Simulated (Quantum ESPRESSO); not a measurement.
A calculation with Quantum ESPRESSO 7.5 of NaCuSe2 (native input, structure typed inline):

File pw.in:

```
&CONTROL
  calculation = 'scf'
  prefix = 'pwscf'
  outdir = './tmp'
  pseudo_dir = './pseudo'
  tprnfor = .true.
  tstress = .true.
  disk_io = 'nowf'
/
&SYSTEM
  ibrav = 0
  nat = 8
  ntyp = 3
  ecutwfc = 55
  ecutrho = 440
  nbnd = 43
  occupations = 'smearing'
  smearing = 'fd'
  degauss = 0.00367493
/
&ELECTRONS
  conv_thr = 1.6d-09
  electron_maxstep = 120
  mixing_beta = 0.5
/
ATOMIC_SPECIES
Na    22.9898 na_pbe_v1.5.uspp.F.UPF
Cu    63.5460 Cu.paw.z_11.ld1.psl.v1.0.0-low.upf
Se    78.9710 Se_pbe_v1.uspp.F.UPF
CELL_PARAMETERS angstrom
  -3.8655831300    3.8655831300    3.0069873200
   3.8655831300   -3.8655831300    3.0069873200
   3.8655831300    3.8655831300   -3.0069873200
ATOMIC_POSITIONS crystal
Na     0.7500000000    0.2500000000    0.5000000000
Na     0.2500000000    0.7500000000    0.5000000000
Cu     0.2500000000    0.2500000000    0.0000000000
Cu     0.7500000000    0.7500000000    0.0000000000
Se     0.6667000100    0.1667000100    0.8334000100
Se     0.1667000100    0.3332999900    0.5000000000
Se     0.3332999900    0.8332999900    0.1665999900
Se     0.8332999900    0.6667000100    0.5000000000
K_POINTS automatic
6 6 6 0 0 0
```

Potentials or basis: SSSP 1.3 efficiency PBE.

Launch:

```console
$ OMP_NUM_THREADS=1 pw.x -in pw.in > pw.out
```

The cell was built by a generator and needn't be a form met in nature.

Task: Write the same calculation in another form: ASE script, structure typed inline.

Result: As run:

File run.py:

```python
import numpy as np
from ase.calculators.espresso import Espresso, EspressoProfile
from ase import Atoms

atoms = Atoms(['Na', 'Na', 'Cu', 'Cu', 'Se', 'Se', 'Se', 'Se'],
              cell=[[-3.86558313, 3.86558313, 3.00698732], [3.86558313, -3.86558313, 3.00698732], [3.86558313, 3.86558313, -3.00698732]],
              scaled_positions=[[0.75, 0.25, 0.5], [0.25, 0.75, 0.5], [0.25, 0.25, 0.0], [0.75, 0.75, 0.0], [0.66670001, 0.16670001, 0.83340001], [0.16670001, 0.33329999, 0.5], [0.33329999, 0.83329999, 0.16659999], [0.83329999, 0.66670001, 0.5]],
              pbc=True)

input_data = {
    'control': {'calculation': 'scf', 'prefix': 'pwscf', 'outdir': './tmp', 'tprnfor': True, 'tstress': True, 'disk_io': 'nowf'},
    'system': {'ecutwfc': 55.0, 'ecutrho': 440.0, 'nbnd': 43, 'occupations': 'smearing', 'smearing': 'fd', 'degauss': 0.00367493},
    'electrons': {'conv_thr': 1.6e-09, 'electron_maxstep': 120, 'mixing_beta': 0.5},
}
pseudopotentials = {'Se': 'Se_pbe_v1.uspp.F.UPF', 'Na': 'na_pbe_v1.5.uspp.F.UPF', 'Cu': 'Cu.paw.z_11.ld1.psl.v1.0.0-low.upf'}
profile = EspressoProfile(command='pw.x', pseudo_dir='pseudo')
dft = Espresso(profile=profile, input_data=input_data, pseudopotentials=pseudopotentials, kpts=(6, 6, 6), koffset=(0, 0, 0))
atoms.calc = dft

print(f'energy {atoms.get_potential_energy():.8f} eV')
print('forces (eV/A)')
print(np.round(atoms.get_forces(), 6))
print('stress (eV/A^3, Voigt)')
print(np.round(atoms.get_stress(), 8))
print(f'Fermi level {dft.get_fermi_level():.4f} eV')
```

Potentials or basis: SSSP 1.3 efficiency PBE.

Run with:

```console
$ OMP_NUM_THREADS=1 python run.py
```

Both were run:

|  | native input, structure typed inline | ASE script, structure typed inline |
| --- | --- | --- |
| Pressure | 6.2 GPa | 6.2 GPa |
| Largest force | 4.265 eV/Å | 4.265 eV/Å |
| Band gap on the k mesh | none (metal or under the smearing width) | none (metal or under the smearing width) |

Keys that steer only the numerical path or the files written may differ.

Caveat: the run has no spin polarisation; forces of over 1 eV/Å show positions far from the minimum, so gaps and moduli don't describe the material at rest.

Cost: of two timed runs behind this (PBE single point; inputs of 8 atoms), the shorter took 5.3 min of wall time and the longer 5.4 min, on one thread of Intel Xeon 6975P-C (Granite Rapids). The hosts were shared with other jobs, which can slow a run.
